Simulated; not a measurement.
# Li4SiN: one candidate of a structure search, part 2 of 2

Aim: relax a trial structure of Li4SiN and see where it ends.

DFT PBE, scalar-relativistic, plane waves, PAW. Earlier steps stand in the parts before.

## Step 5: Spin check on a coarse mesh

Contents of input.yaml:

```yaml
crystal:
  lattice:
    - [0.0, 3.363909287, 3.363909287]
    - [3.363909287, 0.0, 3.363909287]
    - [3.363909287, 3.363909287, 0.0]
  atoms:
    - { symbol: Li, position: [0.374715604, 0.8758531879, 0.374715604] }
    - { symbol: Li, position: [0.374715604, 0.374715604, 0.374715604] }
    - { symbol: Li, position: [0.8758531879, 0.374715604, 0.374715604] }
    - { symbol: Li, position: [0.374715604, 0.374715604, 0.8758531879] }
    - { symbol: Si, position: [0.0, 0.0, 0.0] }
    - { symbol: "N", position: [0.75, 0.75, 0.75], spin: 1.0 }
basis:
  ecutwfc: 420
kpoints:
  mp_grid: { grid: [4, 4, 4] }
hamiltonian:
  xc: pbe
scf:
  occupations: { method: gaussian, width: 0.1 }
  lower_state_search: "off"
output:
  forces: true
  stress: true
  eigenvalues: true
  populations: true
magnetization:
  spin_polarized: true
```

Command:

```console
$ dft run input.yaml --threads 1 --pin off --max-ram 2560MiB --backend cpu --events-out ev --progress --plain --runs-dir out
```

What it wrote, cut to the lines that bear on the results:

```text
[...]
SCF converged after 22 iterations
Magnetization: 1.3292 μB (11.1646 up, 9.8354 down)
Absolute magnetization: 1.3292 μB (∫|ρ↑−ρ↓|, with the PAW one-centre terms)
Spin contamination: 0.0051 ħ² per cell (⟨S²⟩ above its minimum at these occupations)
[...]
--- Löwdin populations: 6 sites ---
  site symbol       q [e]    m [muB]
     0     Li      2.4766     0.0791
     1     Li      2.4766     0.0791
     2     Li      2.4766     0.0791
     3     Li      2.4766     0.0791
     4     Si      4.7151     0.4319
     5      N      5.8555     0.3820
  spilling = 0.024902 (of n_electrons = 21.000000)
```

It took 3 s on 1 thread of Intel Xeon 6975P-C (Granite Rapids), shared host; peak memory 0.36 GiB.

Site by site:

```tsv
atom	moment in the atom's sphere (μB)	Löwdin electrons
Li1	0.08	2.48
Li2	0.08	2.48
Li3	0.08	2.48
Li4	0.08	2.48
Si5	0.20	4.72
N6	0.33	5.86
```

The Löwdin counts miss 0.52 of the 21 electrons, which the atomic orbitals do not span, so they are no charges.

The same cell is solved with trial moments on N. The largest site moment that stays is 0.33 μB and the cell's total 1.33 μB. The workflow keeps spin only above 0.25 μB on a site, so spin is kept from here on.

## Step 6: Relaxation on the finer mesh

The end of the coarse run is made exact in the group found at a tolerance of 0.06 Å and reduced to its primitive cell.

Edit input.yaml of step 5 so:

```diff
@@ -10,4 +10,4 @@
     - { symbol: Li, position: [0.374715604, 0.374715604, 0.8758531879] }
-    - { symbol: Si, position: [0.0, 0.0, 0.0] }
-    - { symbol: "N", position: [0.75, 0.75, 0.75], spin: 1.0 }
+    - { symbol: Si, position: [0.0, 0.0, 0.0], spin: 0.22 }
+    - { symbol: "N", position: [0.75, 0.75, 0.75], spin: 0.36 }
 basis:
@@ -15,3 +15,3 @@
 kpoints:
-  mp_grid: { grid: [4, 4, 4] }
+  mp_grid: { grid: [10, 10, 10] }
 hamiltonian:
@@ -20,3 +20,2 @@
   occupations: { method: gaussian, width: 0.1 }
-  lower_state_search: "off"
 output:
@@ -28 +27,6 @@
   spin_polarized: true
+relax:
+  adjacent_minimum: "off"
+  f_tol: 0.01
+  max_steps: 80
+  cell: { stress_tol: 0.05 }
```

Command:

```console
$ dft run input.yaml --threads 1 --pin off --max-ram 2560MiB --backend cpu --events-out ev --progress --plain --runs-dir out
```

What it wrote, cut to the lines that bear on the results:

```text
Warning: RAYON_NUM_THREADS=1 ignored (pool sized by the plan → 1); use --threads N
[...]
Pseudopotentials: kind: paw
Pseudopotential: Li, paw, valence charge 3, recommended cutoff 420 eV (normal), Li.paw
Pseudopotential: Si, paw, valence charge 4, recommended cutoff 420 eV (normal), Si.paw
Pseudopotential: N, paw, valence charge 5, recommended cutoff 420 eV (normal), N.paw
Functional definition: PBE
[...]
Crystal: 6 atoms, lattice volume = 76.131 Å³
[...]
    - { symbol: Si, position: [-1.1586310120370952e-17, -1.1564823172101654e-17, -1.154333622383236e-17] }
    - { symbol: N, position: [0.7500000000000001, 0.7500000000000001, 0.7500000000000001] }
--- Löwdin populations: 6 sites ---
  site symbol       q [e]    m [muB]
     0     Li      2.4831     0.0678
     1     Li      2.4831     0.0678
     2     Li      2.4831     0.0678
     3     Li      2.4831     0.0678
     4     Si      4.6973     0.1343
     5      N      5.8504     0.1701
  spilling = 0.024747 (of n_electrons = 21.000000)
```

Run time: 34 s. Hardware: 1 thread of Intel Xeon 6975P-C (Granite Rapids), shared host; peak memory 0.49 GiB.

The steps of the relaxation:

```csv
step,E - E(step 1) (eV/cell),largest force component (eV/Å),pressure (GPa),volume (Å³)
1,0.0000,0.0125,-0.01,76.13
2,-0.0001,0.0017,-0.01,76.11
3,-0.0001,0.0017,-0.01,76.11
```

Step 1 is the start. Step 3 repeats the geometry before it on a plane-wave basis chosen anew for that cell, so its energy need not be comparable with the rows above.

Lengths and angles in the start's conventional setting:

|  | before | after | change |
| --- | --- | --- | --- |
| a (Å) | 6.728 | 6.727 | 0.0 % |
| b (Å) | 6.728 | 6.727 | 0.0 % |
| c (Å) | 6.728 | 6.727 | 0.0 % |
| volume (Å³/atom) | 12.69 | 12.69 | 0.0 % |
| shortest distance (Å) | 2.373 | 2.376 | +0.1 % |
| space group (0.01 Å) | F-43m | F-43m | same |

The run keeps the 24 symmetry operations of the start, so it could not have lowered the symmetry.

Per atom:

```tsv
atom	moment in the atom's sphere (μB)	Löwdin electrons
Li1	0.06	2.48
Li2	0.06	2.48
Li3	0.06	2.48
Li4	0.06	2.48
Si5	0.06	4.70
N6	0.15	5.85
```

The Löwdin counts miss 0.52 of the 21 electrons, which the atomic orbitals do not span, so they are no charges.

## Step 7: Changed: ecutrho_ratio 12, n_extra_bands 8, lower_state_search standard

Contents of input.yaml:

```yaml
crystal:
  lattice:
    - [0.0, 3.3636484372, 3.3636484372]
    - [3.3636484372, 0.0, 3.3636484372]
    - [3.3636484372, 3.3636484372, 0.0]
  atoms:
    - { symbol: Li, position: [0.3748638441, 0.8754084677, 0.3748638441] }
    - { symbol: Li, position: [0.3748638441, 0.3748638441, 0.3748638441] }
    - { symbol: Li, position: [0.8754084677, 0.3748638441, 0.3748638441] }
    - { symbol: Li, position: [0.3748638441, 0.3748638441, 0.8754084677] }
    - { symbol: Si, position: [0.0, 0.0, 0.0], spin: 0.22 }
    - { symbol: "N", position: [0.75, 0.75, 0.75], spin: 0.36 }
basis:
  ecutwfc: 420
  ecutrho_ratio: 12
kpoints:
  mp_grid: { grid: [10, 10, 10] }
hamiltonian:
  xc: pbe
scf:
  occupations: { method: gaussian, width: 0.1 }
  n_extra_bands: 8
  lower_state_search: standard
output:
  forces: true
  eigenvalues: true
  stress: true
magnetization:
  spin_polarized: true
```

Command:

```console
$ dft run input.yaml --threads 1 --pin off --max-ram 2560MiB --backend cpu --events-out ev --progress --plain --runs-dir out
```

What it wrote, cut to the lines that bear on the results:

```text
Warning: RAYON_NUM_THREADS=1 ignored (pool sized by the plan → 1); use --threads N
scf.n_extra_bands = 8 over 11 filled bands (N_el = 21.0): the run solves 19 bands
[...]
Pseudopotentials: kind: paw
Pseudopotential: Li, paw, valence charge 3, recommended cutoff 420 eV (normal), Li.paw
Pseudopotential: Si, paw, valence charge 4, recommended cutoff 420 eV (normal), Si.paw
Pseudopotential: N, paw, valence charge 5, recommended cutoff 420 eV (normal), N.paw
[...]
  atom   6  N     -0.00000000     0.00000000    -0.00000000
[...]
--- Stress (GPa, compression-positive) ---
       -0.007660       0.000000      -0.000000
        0.000000      -0.007660       0.000000
       -0.000000       0.000000      -0.007660
  P = ⅓ Tr σ = -0.0077 GPa (-0.077 kbar)
--- Band table (eV; the first three rows and the last of 94) ---
  k-point 0 ↑: bands = ["-42.1593", "-41.9958", "-41.9958", "-41.9958", "-8.5795", "-2.3789", "2.3256", "2.3256", "2.3256", "3.7246", "3.7246", "3.7246", "4.4665", "6.5989", "8.3143", "8.3143", "10.6212", "10.6212", "10.6212"]
[...]
```

Wall time 16 s (1 thread of Intel Xeon 6975P-C (Granite Rapids), shared host); peak memory 0.69 GiB.

```tsv
run	ending	energy change	pressure (GPa)	gap (eV)	abs. moment (μB)	force (eV/Å)	cycles	time
step 6	converged	0	0.0	0.00	0.72	0.00	-	34 s
variant	converged	0.0 meV/atom	0.0	0.00	0.72	0.00	18	16 s
```

Changing the numerical grids, band count and search for lower states hardly moves the energy: 0.0 meV/atom.

## Step 8: Results

This closing draws on all 2 parts. Changes of volume or cell count from the first structure of part 1.

```
                                                              quantity                                                                      value
                                symmetry at the end (tolerance 0.05 Å)                                                space group F-43m (No. 216)
                                                     conventional cell  a = 6.727 Å, b = 6.727 Å, c = 6.727 Å, α = 90.00°, β = 90.00°, γ = 90.00°
                                                                volume                                                              12.69 Å³/atom
energy over the elements (uncorrected; H, N, O, F and Cl as molecules)                                                              +0.71 eV/atom
                                                       gap on the mesh                                                               none (metal)
                                                          total moment                                                               0.72 μB/cell
```

The space group F-43m (No. 216) is kept, and the volume per atom shrinks by 6.7 % from the first guess. The formation energy is positive, so the separate elements lie lower. No finished test with a distortion of lower symmetry is shown, so the end may be a saddle point. Other magnetic orders were not searched.
